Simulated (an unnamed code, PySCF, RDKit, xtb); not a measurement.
# Solving C2H2AlO, step by step

Only the formula C2H2AlO is given (odd number of electrons). Aim: find the structure of lowest free energy at 298.15 K, then its properties.

Plan: many cheap relaxations first (GFN2-xTB), then density-functional screening, relaxation at PBE0-D3(BJ)/def2-SVP, vibrations and a final energy. The numbers are computed, not measured.

6 further runs of the same task are left out: 6 set aside as unsound or not needed.

## (1) Possible bonding patterns

A program enumerates the bonding patterns with one Lewis structure each (two rings at most, one unusual centre or charged pair), with their diastereomers. O–O, O–halogen and N–halogen bonds and N–N–N chains are not drawn. That gives 63 candidates, of which 1 could not be built in three dimensions.

c002 [C]#[C][AlH][OH]; c015 [CH]=[CH][Al+][O-]; c019 O[C]1=[CH][Al]1; c053 O/[C]=[CH]/[Al]; c104 O=[C][CH2][Al]; c121 O=[C]1[CH2][Al]1; c126 [Al][C@@H]1[CH]O1; c127 [CH]1O[CH-][Al+]1; c140 O[C@@H]1[C][Al]1; c146 [CH]=[C](O)[Al]; c178 [CH]=[C]1[O][AlH]1; c183 [CH2-][Al+][C]=O; c184 O1[C]2[AlH][C@H]12; c192 [C]=[CH][Al][OH]; c212 [CH2][Al]1[C][O]1; c247 [Al][C]1CO1; c265 OC#[C][AlH]; c290 C#[C][AlH][O]; c309 [CH]=C[O][Al]; c327 [C]1=[C]2[OH+][Al@H-]12; c328 C#C[O][AlH]; c335 O=C=[CH][AlH]; c343 [OH][Al]1[C]=[CH]1; c344 [C]1=[CH][AlH][O]1; c349 [C]1[CH2][Al][O]1; c356 [C]1O[CH][AlH]1; c370 C1=[CH][Al][O]1; c408 [AlH2][C]1=[C]O1; c441 C#[C][Al][OH]; c467 [CH]1[C]2=[O+][Al@H-]12; c468 O/C=[C]/[Al]; c493 [CH]1[C@@H]2[O][Al]12; c504 O/C=[C]\[Al]; c512 [CH][Al][CH]=O; c516 [C]=C[O][AlH]; c531 O/[C]=[CH]\[Al]; c544 C=[C][Al+][O-]; c572 [C]=[C](O)[AlH]; c612 [AlH][C@@H]1[C]O1; c630 [AlH][C]1=CO1; and 22 more.

Candidates are built by distance geometry, with a force field where one applies, in up to four conformers (letters a to d). 10 starts with atoms placed at random are added, to find patterns that the rules miss.

## (2) First filter: tight binding

All 78 starts are relaxed the same way. One of them, c343a (enumerated, embedded by distance geometry and UFF), in full:

start.xyz reads:

```xyz
6
c343a
C     -1.962503     1.538730    -0.442802
C     -0.752579     1.361899     0.321744
Al    -2.250665     1.173132     1.353190
O     -3.229437     0.906705     2.906386
H     -3.433924    -0.117506     2.891504
H      0.319898     1.287242     0.374031
```

Command:

```console
$ xtb start.xyz --gfn 2 --opt --uhf 1
```

Standard output, shortened:

```text
* xtb version 6.7.1
[...]
          :  # basis functions                  24          :
[...]
          :  # electrons                        19          :
[...]
          :  Hamiltonian                  GFN2-xTB          :
[...]
          :  net charge                          0          :
          :  unpaired electrons                  1          :
[...]
   *** convergence criteria satisfied after 17 iterations ***
[...]
   *** GEOMETRY OPTIMIZATION CONVERGED AFTER 38 ITERATIONS ***
[...]
   *** convergence criteria satisfied after 3 iterations ***
[...]
         ::                     SUMMARY                     ::
         :::::::::::::::::::::::::::::::::::::::::::::::::::::
         :: total energy             -10.364216642319 Eh    ::
         :: gradient norm              0.001226240983 Eh/a0 ::
         :: HOMO-LUMO gap              2.600977006777 eV    ::
         ::.................................................::
         :: SCC energy               -10.535354051745 Eh    ::
         :: -> isotropic ES            0.036259762897 Eh    ::
         :: -> anisotropic ES          0.003307106955 Eh    ::
         :: -> anisotropic XC          0.004458006378 Eh    ::
         :: -> dispersion             -0.002520105882 Eh    ::
         :: repulsion energy           0.171137409426 Eh    ::
         :: add. restraining           0.000000000000 Eh    ::
         :: total charge              -0.000000000000 e     ::
         :::::::::::::::::::::::::::::::::::::::::::::::::::::
[...]
        10        1.0000           -0.2956646              -8.0454 (HOMO)
        11                         -0.2000804              -5.4445 (LUMO)
[...]
     #   Z          covCN         q      C6AA      α(0)
     1   6 C        1.818    -0.137    35.048     9.566
     2   6 C        1.910    -0.071    33.029     9.282
     3  13 Al       1.574     0.312   197.141    34.499
     4   8 O        1.541    -0.460    22.127     6.346
     5   1 H        0.806     0.297     0.729     1.341
     6   1 H        0.928     0.058     2.217     2.329
[...]
     #   Z sym  total        # sym  WBO       # sym  WBO       # sym  WBO
 ---------------------------------------------------------------------------
     1   6 C    3.850 --     2 C    2.842     3 Al   0.980
     2   6 C    3.971 --     1 C    2.842     6 H    0.961     3 Al   0.164
     3  13 Al   2.639 --     4 O    1.427     1 C    0.980     2 C    0.164
     4   8 O    2.308 --     3 Al   1.427     5 H    0.862
     5   1 H    0.910 --     4 O    0.862
     6   1 H    0.996 --     2 C    0.961
 ---------------------------------------------------------------------------
[...]
molecular dipole:
                 x           y           z       tot (Debye)
 q only:       -0.393      -0.009       0.269
   full:       -0.258      -0.104       0.281       1.005
molecular quadrupole (traceless):
[...]
          | TOTAL ENERGY              -10.364216642319 Eh   |
          | GRADIENT NORM               0.001226240983 Eh/α |
          | HOMO-LUMO GAP               2.600977006777 eV   |
           -------------------------------------------------
[...]
```

## (3) What the search left

78 of the 78 relaxations converged; 34 ended on a minimum already found. 44 distinct structures remain, the lowest 22 here:

```
label             start           SMILES after     spin  energy (kcal/mol)           note
c516a             drawn            C#C[O][AlH]  doublet                0.0  bonds changed
c192a  drawn and random          C#[C][Al][OH]  doublet                3.9  bonds changed
 c899  random and drawn          C#[C][Al][OH]  doublet                5.2               
c725a  drawn and random    [CH]1[CH][Al][O]1 ‡  doublet                9.0  bonds changed
c344a             drawn  [CH]1[C]2[O][AlH]12 ‡  doublet               20.9  bonds changed
c706a             drawn           C=[C][O][Al]  doublet               21.0               
c544a             drawn      [CH2][C][Al][O] ‡  doublet               22.7               
c901a             drawn          O=C=[C][AlH2]  doublet               25.2               
c877a             drawn          O=C=[CH][AlH]  doublet               25.7  bonds changed
c636a             drawn         C=[C]1[O][Al]1  doublet               26.9               
c335a             drawn          O=C=[CH][AlH]  doublet               27.3               
c309b             drawn          [CH]=C[O][Al]  doublet               27.7               
c002a             drawn       [C]#[C][AlH][OH]  doublet               28.1               
c015a             drawn      [CH][CH][Al][O] ‡  doublet               28.2               
c927a             drawn    [C]1[CH][O][AlH]1 ‡  doublet               28.2               
c856a             drawn    [O][Al]1[CH][CH]1 ‡  doublet               28.3               
c309a             drawn          [CH]=C[O][Al]  doublet               31.1               
c290a             drawn      [CH][C][AlH][O] ‡  doublet               34.1               
 c914            random      [CH][C][AlH][O] ‡  doublet               34.2               
c677a             drawn         [C]#C[O][AlH2]  doublet               35.2               
c121a             drawn       O=[C]1[CH2][Al]1  doublet               51.6               
c327a  drawn and random            OC#[C][AlH]  doublet               51.6  bonds changed
```

‡ marks the bonded skeleton alone, with all bonds drawn single: no Lewis structure was assigned that passes a check against the bond lengths.

GFN2-xTB has no spin polarisation, so it can't rank spin states and is rough for open shells.

## (4) Screening with a density functional

A choice of the minima (the low ones first, few conformers of a pattern, up to a cap) and the lowest that fell apart get a single point at r2SCAN-D4/def2-SVP on the tight-binding geometry, and one at HF/STO-3G for comparison. The first, c516a:

input.yaml reads:

```yaml
crystal:
  periodic: [false, false, false]
  atoms:
    - {symbol: C, position_ang: [-0.660019, 1.895071, 0.355491]}
    - {symbol: C, position_ang: [-0.885799, 0.882059, -0.240182]}
    - {symbol: Al, position_ang: [-1.468712, -1.633855, -1.666734]}
    - {symbol: O, position_ang: [-1.119574, -0.204296, -0.887238]}
    - {symbol: H, position_ang: [-0.468299, 2.777500, 0.882086]}
    - {symbol: H, position_ang: [-2.505224, -2.602427, -0.975145]}
basis:
  gaussian:
    orbitals: def2-SVP
magnetization:
  spin_polarized: true
  initial_magnetization: 1
hamiltonian:
  xc: {name: r2SCAN}
  dispersion: d4
scf:
  lower_state_search: "off"
```

Command:

```console
$ dft run input.yaml --threads 1 --pin off --max-ram 2610MiB --events-out events.jsonl --progress --plain --runs-dir runs
```

Standard output, shortened:

```text
Warning: RAYON_NUM_THREADS=1 ignored (pool sized by the plan → 1); use --threads N
Functional definition: r2SCAN
  name "r2SCAN"
[...]
768 factors; their error is unknown
[...]
mean field -10739.49097172 eV, -394.6690137224 hartree, gradient 8.9e-6 eV, S^2 0.754885; 0 other end points of the search recorded, 0 dependent functions left out
reference -10739.49098553 eV, -394.6690142298 hartree; 18, 17 occupied and 52, 53 virtual orbitals, 768 factors
Total energy: -10739.51634829 eV, -394.6699462942 hartree
Checks for a lower state left out: stability, starts, cluster_reference, orbital_swaps, neighbouring_geometries, increment
```

Wall time 6 s (1 thread of Intel Xeon at 2.50GHz (Skylake/Cascade Lake), shared host).

Relative energies in kcal/mol, each column from its lowest structure that stays in one piece:

```
label                 SMILES     spin  GFN2-xTB  HF/STO-3G  r2SCAN-D4/def2-SVP
c725a    [CH]1[CH][Al][O]1 ‡  doublet       9.0        0.0                 0.0
 c899          C#[C][Al][OH]  doublet       5.2       26.1                 4.0
c192a          C#[C][Al][OH]  doublet       3.9       33.6                 4.9
c706a           C=[C][O][Al]  doublet      21.0        2.8                 9.6
c516a            C#C[O][AlH]  doublet       0.0       29.9                26.7
c344a  [CH]1[C]2[O][AlH]12 ‡  doublet      20.9       40.7                27.5
c544a      [CH2][C][Al][O] ‡  doublet      22.7       51.7                34.1
```

‡ marks the bonded skeleton alone, with all bonds drawn single: no Lewis structure was assigned that passes a check against the bond lengths.

## (5) Relaxing the best candidates

4 candidates are relaxed at PBE0-D3(BJ)/def2-SVP (chosen among the lowest in one piece). The first, c725a:

input.yaml reads:

```yaml
basis:
  gaussian:
    orbitals: def2-SVP
crystal:
  periodic: [false, false, false]
  atoms:
    - {symbol: C, position_ang: [-2.377826, 0.677734, 1.902357]}
    - {symbol: C, position_ang: [-1.810606, 1.533908, 1.039240]}
    - {symbol: Al, position_ang: [-1.171732, -0.545831, 0.858343]}
    - {symbol: O, position_ang: [-0.906180, 1.031640, 0.148410]}
    - {symbol: H, position_ang: [-3.102043, 0.978917, 2.642368]}
    - {symbol: H, position_ang: [-1.972848, 2.603687, 0.944111]}
relax:
  f_tol: 0.003
magnetization:
  spin_polarized: true
  initial_magnetization: 1
hamiltonian:
  xc: pbe0
  dispersion: d3bj
```

Command:

```console
$ dft run input.yaml --threads 1 --pin off --max-ram 2610MiB --events-out events.jsonl --progress --plain --runs-dir runs
```

Standard output, shortened:

```text
Warning: RAYON_NUM_THREADS=1 ignored (pool sized by the plan → 1); use --threads N
[...]
Functional definition: PBE0
  name "PBE0"
[...]
749 factors; integrals over basis functions are off by at most 3.8e-4 eV
[...]
mean field -10735.82361968 eV, -394.5342410207 hartree, gradient 4.0e-5 eV, S^2 0.756439; 0 other end points of the search recorded, 0 dependent functions left out
[...]
reference -10735.82364534 eV, -394.5342419635 hartree; 18, 17 occupied and 52, 53 virtual orbitals, 749 factors
relax step   1: F+E_penalty+E_count = -10735.91111186 eV  Δ(F+E_penalty+E_count) = +0.000e0 eV  max|allowed force component| = 8.664e-1 eV/Å  Δτ_max = 0.0000 Å  (33 SCF iters, accepted)
[...]
relax step   3: F+E_penalty+E_count = -10736.00245901 eV  Δ(F+E_penalty+E_count) = -3.566e-2 eV  max|allowed force component| = 3.047e-1 eV/Å  Δτ_max = 0.0586 Å  (36 SCF iters, accepted)
[...]
749 factors; integrals over basis functions are off by at most 4.2e-4 eV
mean field -10735.91884256 eV, -394.5377403970 hartree, gradient 1.3e-5 eV, S^2 0.755319; 1 other end points of the search recorded, 0 dependent functions left out
[...]
reference -10735.91886802 eV, -394.5377413324 hartree; 18, 17 occupied and 52, 53 virtual orbitals, 749 factors
Total energy: -10736.00635656 eV, -394.5409564771 hartree
Atom 0 at    -2.362768     0.683083     1.884195 Å, force    -0.000185    -0.000217     0.000148 eV/Å
Atom 1 at    -1.787609     1.547453     1.009728 Å, force    -0.000030     0.000474    -0.000199 eV/Å
Atom 2 at    -1.227471    -0.554429     0.923526 Å, force     0.000346     0.000069    -0.000327 eV/Å
Atom 3 at    -0.891158     1.055528     0.125139 Å, force    -0.000046    -0.000423     0.000148 eV/Å
Atom 4 at    -3.096251     0.915237     2.652208 Å, force    -0.000121     0.000172     0.000155 eV/Å
Atom 5 at    -1.975978     2.633183     0.940033 Å, force     0.000036    -0.000074     0.000074 eV/Å
Dipole moment:    -0.052408    -0.228797     0.118606 e Å
```

Run time: 1.7 min. Hardware: 1 thread of Intel Xeon at 2.50GHz (Skylake/Cascade Lake), shared host.

Energy change by step (eV): 0.0000, -0.0557, -0.0913, -0.0701, -0.0949, -0.0948, -0.0952, -0.0952, -0.0952, -0.0952.

After the run. Bond lengths: C1–C2 1.357 Å, C1–Al3 1.935 Å, C2–O4 1.352 Å, Al3–O4 1.828 Å, C1–H5 1.087 Å, C2–H6 1.104 Å. Angles: C1–C2–O4 118.1°, C2–C1–Al3 80.7°, C1–Al3–O4 76.2°, C2–O4–Al3 85.0°, C1–C2–H6 126.5°, O4–C2–H6 115.4°, C2–C1–H5 127.2°, Al3–C1–H5 152.0°.

## (6) After refinement

```
label     spin  r2SCAN-D4/def2-SVP (kcal/mol)  PBE0-D3(BJ)/def2-SVP, relaxed (kcal/mol)     time                  note
c725a  doublet                            0.0                                       0.0  1.7 min                      
 c899  doublet                            4.0                                       3.9  2.3 min                      
c192a  doublet                            4.9                                       3.9  2.8 min  same minimum as c899
c706a  doublet                            9.6                                       8.2     82 s
```

c725a: Bond lengths: C1–C2 1.357 Å, C1–Al3 1.935 Å, C2–O4 1.352 Å, Al3–O4 1.828 Å, C1–H5 1.087 Å, C2–H6 1.104 Å. Angles: C1–C2–O4 118.1°, C2–C1–Al3 80.7°, C1–Al3–O4 76.2°, C2–O4–Al3 85.0°, C1–C2–H6 126.5°, O4–C2–H6 115.4°, C2–C1–H5 127.2°, Al3–C1–H5 152.0°.

c899: Bond lengths: C1–C2 1.223 Å, C2–Al3 1.925 Å, Al3–O4 1.706 Å, O4–H5 0.961 Å, C1–H6 1.076 Å. Angles: C1–C2–Al3 174.4°, C2–Al3–O4 120.1°, C2–C1–H6 179.4°, Al3–O4–H5 124.3°.

c192a: Bond lengths: C1–C2 1.223 Å, C1–Al3 1.925 Å, Al3–O4 1.706 Å, C2–H5 1.077 Å, O4–H6 0.961 Å. Angles: C2–C1–Al3 174.3°, C1–Al3–O4 120.1°, C1–C2–H5 179.4°, Al3–O4–H6 124.3°.

c706a: Bond lengths: C1–C2 1.325 Å, C2–O4 1.290 Å, Al3–O4 1.740 Å, C1–H5 1.091 Å, C1–H6 1.099 Å. Angles: C1–C2–O4 135.2°, C2–O4–Al3 174.2°, C2–C1–H5 120.6°, C2–C1–H6 120.9°, H5–C1–H6 118.5°.

## (7) Vibrations and thermal terms

The lowest few in one piece go on as finalists. Harmonic vibrations at PBE0-D3(BJ)/def2-SVP test each finalist and give the zero-point energy and the thermal terms. The first, c725a:

input.yaml reads:

```yaml
crystal:
  periodic: [false, false, false]
  atoms:
    - {symbol: C, position_ang: [-2.362768, 0.683083, 1.884195]}
    - {symbol: C, position_ang: [-1.787609, 1.547453, 1.009728]}
    - {symbol: Al, position_ang: [-1.227471, -0.554429, 0.923526]}
    - {symbol: O, position_ang: [-0.891158, 1.055528, 0.125139]}
    - {symbol: H, position_ang: [-3.096251, 0.915237, 2.652208]}
    - {symbol: H, position_ang: [-1.975978, 2.633183, 0.940033]}
basis:
  gaussian: {orbitals: def2-SVP}
phonons: {}
hamiltonian: {xc: {name: PBE0}, dispersion: d3bj}
magnetization: {spin_polarized: true, initial_magnetization: 1}
scf: {lower_state_search: off}
```

Command:

```console
$ dft run input.yaml --threads 1 --pin off --max-ram 2610MiB --events-out events.jsonl --progress --plain --runs-dir runs
```

Standard output, shortened:

```text
Warning: RAYON_NUM_THREADS=1 ignored (pool sized by the plan → 1); use --threads N
[... 2 set-up lines as earlier in the session ...]
[...]
749 factors; integrals over basis functions are off by at most 2.8e-4 eV
[...]
mean field -10735.91883202 eV, -394.5377400097 hartree, gradient 5.3e-6 eV, S^2 0.755319; 0 other end points of the search recorded, 0 dependent functions left out
[...]
reference -10735.91885771 eV, -394.5377409538 hartree; 18, 17 occupied and 52, 53 virtual orbitals, 749 factors
[...]
749 factors; integrals over basis functions are off by at most 2.8e-4 eV
mean field -10735.91871332 eV, -394.5377356474 hartree, gradient 2.7e-6 eV, S^2 0.755280; 0 other end points of the search recorded, 0 dependent functions left out
[...]
reference -10735.91873901 eV, -394.5377365914 hartree; 18, 17 occupied and 52, 53 virtual orbitals, 749 factors
[...]
749 factors; integrals over basis functions are off by at most 2.8e-4 eV
[...]
reference -10735.91884656 eV, -394.5377405438 hartree; 18, 17 occupied and 52, 53 virtual orbitals, 749 factors
Total energy: -10736.00634626 eV, -394.5409560985 hartree
Atom 0 at    -2.362768     0.683083     1.884195 Å, force    -0.000144    -0.000224     0.000098 eV/Å
Atom 1 at    -1.787609     1.547453     1.009728 Å, force     0.000034     0.000420    -0.000244 eV/Å
Atom 2 at    -1.227471    -0.554429     0.923526 Å, force     0.000364     0.000153    -0.000369 eV/Å
Atom 3 at    -0.891158     1.055528     0.125139 Å, force    -0.000179    -0.000466     0.000306 eV/Å
Atom 4 at    -3.096251     0.915237     2.652208 Å, force    -0.000117     0.000185     0.000148 eV/Å
Atom 5 at    -1.975978     2.633183     0.940033 Å, force     0.000042    -0.000069     0.000061 eV/Å
Dipole moment:    -0.052409    -0.228796     0.118607 e Å
Vibrations: 226.36 524.54 560.53 718.17 801.97 932.86 977.00 1162.14 1242.04 1526.74 3099.33 3294.48 cm⁻¹, zero-point energy 0.933983 eV
Checks for a lower state left out: stability, starts, cluster_reference, orbital_swaps, neighbouring_geometries, increment
```

Run time: 2.9 min. Hardware: 1 thread of Intel Xeon at 2.50GHz (Skylake/Cascade Lake), shared host.

## (8) Thermal terms of the finalists

At 298.15 K and 1 atm, ideal gas, rigid rotor and harmonic oscillator:

```
label               SMILES     spin  point group  lowest mode (cm⁻¹)  zero-point (kcal/mol)  G − E (kcal/mol)
c725a  [CH]1[CH][Al][O]1 ‡  doublet           Cs                 226                   21.5               4.5
 c899        C#[C][Al][OH]  doublet           Cs                 118                   19.9               1.8
c706a         C=[C][O][Al]  doublet           Cs                  96                   20.7               2.8
```

‡ marks the bonded skeleton alone, with all bonds drawn single: no Lewis structure was assigned that passes a check against the bond lengths.

## (9) The final energy

Single points at CCSD(T)/def2-SVP + MP2/def2-TZVPP - MP2/def2-SVP on the refined geometries decide the order.

c725a, CCSD(T)/def2-SVP:

input.yaml reads:

```yaml
crystal:
  periodic: [false, false, false]
  atoms:
    - symbol: C
      position_ang: [-2.362768, 0.683083, 1.884195]
    - symbol: C
      position_ang: [-1.787609, 1.547453, 1.009728]
    - symbol: Al
      position_ang: [-1.227471, -0.554429, 0.923526]
    - symbol: O
      position_ang: [-0.891158, 1.055528, 0.125139]
    - symbol: H
      position_ang: [-3.096251, 0.915237, 2.652208]
    - symbol: H
      position_ang: [-1.975978, 2.633183, 0.940033]
basis:
  gaussian:
    orbitals: def2-SVP
total_charge: 0
magnetization:
  spin_polarized: true
  initial_magnetization: 1
correlation:
  method: ccsd_t
  frozen_orbitals: {H: 0, Al: 5, C: 1, O: 1}
scf:
  omitted_lower_state_checks: [cluster_reference]
```

Command:

```console
$ dft run input.yaml --threads 1 --pin off --max-ram 2610MiB --events-out events.jsonl --progress --plain --runs-dir runs
```

Standard output, shortened:

```text
Warning: RAYON_NUM_THREADS=1 ignored (pool sized by the plan → 1); use --threads N
Functional definition: HF
  name "HF"
[...]
684 factors; integrals over basis functions are off by at most 1.3e-3 eV
[...]
mean field -10706.03503975 eV, -393.4395308995 hartree, gradient 2.1e-6 eV, S^2 0.780939; 4 other end points of the search recorded, 0 dependent functions left out
8 core orbitals not correlated: weight in the atoms' cores, before any rotation towards them, 1.000 or more for the frozen orbitals, at most 0.000 for the correlated occupied ones
reference -10706.03503975 eV, -393.4395308995 hartree; 10, 9 occupied and 52, 53 virtual orbitals, 684 factors
second order -13.04337159 eV of doubles, -0.00000000 eV of singles
cycle   1  -13.11486776 eV  change   -7.1e-2 eV  update   1.1e-1
[...]
cycle  13  -13.65641634 eV  change   -1.4e-5 eV  update   1.0e-5
perturbative correction -0.53206909 eV, -0.0195531783 hartree
Total energy: -10720.22352517 eV, -393.9609481215 hartree
Checks for a lower state left out: cluster_reference
```

Wall time 13 s (1 thread of Intel Xeon at 2.50GHz (Skylake/Cascade Lake), shared host).

(Continued in part 2 of 2.)
